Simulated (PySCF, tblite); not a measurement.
# C2H9BrOSi2: geometry, infrared bands and NMR shifts

Wanted: the infrared bands and NMR shifts of C2H9BrOSi2 (`O[SiH2]C[C@H]([SiH3])Br`), by calculation.

The runs use tblite 0.8.0 and PySCF 2.14.0, with density-fitted response routines of our own; the level of theory stands in each step. All values are computed, except where a source is named. Atoms are numbered from 0 throughout.

## (1) The molecule as given

15 atoms, charge 0, multiplicity 1; geometry from: force field or distance geometry start.

Bonds of the start (Å): O0–Si1 1.71, Si1–C2 1.86, C2–C3 1.52, C3–Si4 1.86, C3–Br5 1.93, O0–H6 0.98, Si1–H7 1.49, Si1–H8 1.46, C2–H9 1.13, C2–H10 1.10, C3–H11 1.10, Si4–H12 1.48, Si4–H13 1.45, Si4–H14 1.48.

## (2) Relaxing the molecule with GFN2-xTB

What the job is given:

```
{"job": {"kind": "relax", "xc": "GFN2-xTB", "basis": "xTB"}, "charge": 0, "multiplicity": 1}
O      2.494300     1.149400     0.186200
Si     1.924200    -0.458900     0.293500
C      0.094500    -0.528100     0.633100
C     -0.608500     0.394900    -0.354200
Si    -2.433900     0.307500     0.005700
Br    -0.245100    -0.265700    -2.135100
H      3.354700     1.208100    -0.270000
H      2.562800    -1.156700     1.441500
H      2.187500    -1.128400    -0.978100
H     -0.155100    -0.141100     1.659600
H     -0.218300    -1.571000     0.479100
H     -0.205500     1.416100    -0.285900
H     -3.048200     1.519000    -0.581100
H     -2.744400     0.171800     1.420400
H     -2.963600    -0.908900    -0.645200
```

Started as:

```
OMP_NUM_THREADS=1 python probes_run.py task.json out
```

The driver reads the jobs from task.json and runs them one after another.

**Question.** This job is followed by: GFN2-xTB harmonic vibrations, gas phase; GIAO PBE0/pcSseg-1 NMR shielding, non-relativistic, gas phase. What will the session give for the following? strongest single infrared mode (GFN2-xTB); zero-point energy (GFN2-xTB); 13C shifts against TMS (PBE0/pcSseg-1); 1H shifts against TMS (PBE0/pcSseg-1, means over atoms taken as alike); 17O shifts against H2O (PBE0/pcSseg-1); 29Si shifts against TMS (PBE0/pcSseg-1); 79Br shifts against HBr (PBE0/pcSseg-1); surface potential, least and greatest.

**Answer**, as computed:

| quantity | value |
| --- | --- |
| strongest single infrared mode (GFN2-xTB) | 2272 cm⁻¹, 415 km/mol |
| zero-point energy (GFN2-xTB) | 62.3 kcal/mol |
| 13C shifts against TMS (PBE0/pcSseg-1) | 41.0, 25.7 ppm |
| 1H shifts against TMS (PBE0/pcSseg-1, means over atoms taken as alike) | 5.49, 4.97, 4.24, 4.13, 1.56, 1.08, 0.87 ppm |
| 17O shifts against H2O (PBE0/pcSseg-1) | 3.9 ppm |
| 29Si shifts against TMS (PBE0/pcSseg-1) | -26.5, -53.7 ppm |
| 79Br shifts against HBr (PBE0/pcSseg-1) | 379 ppm |
| surface potential, least and greatest | -0.97 V and 2.29 V |

Relaxing lowered the energy by 0.448 eV in 93 steps; the close pair that moved most is O0–Si1, from 1.710 to 1.627 Å. No mode is imaginary among the 39: a minimum at this level. The strongest single mode, at 2272 cm⁻¹, moves mainly H13. Unscaled tight-binding wavenumbers are off by several per cent, some by more. Its intensities can rank the bands wrongly. C3 stands next to heavy halogen, whose spin-orbit shielding this run leaves out, so the computed shift lies too far downfield, most of all for carbon beside Br or I. At PBE0/pcSseg-1: The widest tensor belongs to Br5: span 1210 ppm, with a paramagnetic part of -882 ppm. Spin-orbit coupling is left out, which matters for shieldings and couplings at and beside the heavy atoms.

Wall time with 15 atoms in the input: PBE0/pcSseg-1 NMR shielding in PySCF, 67 s, on one thread of Arm Neoverse N1. The hosts were shared with other jobs.
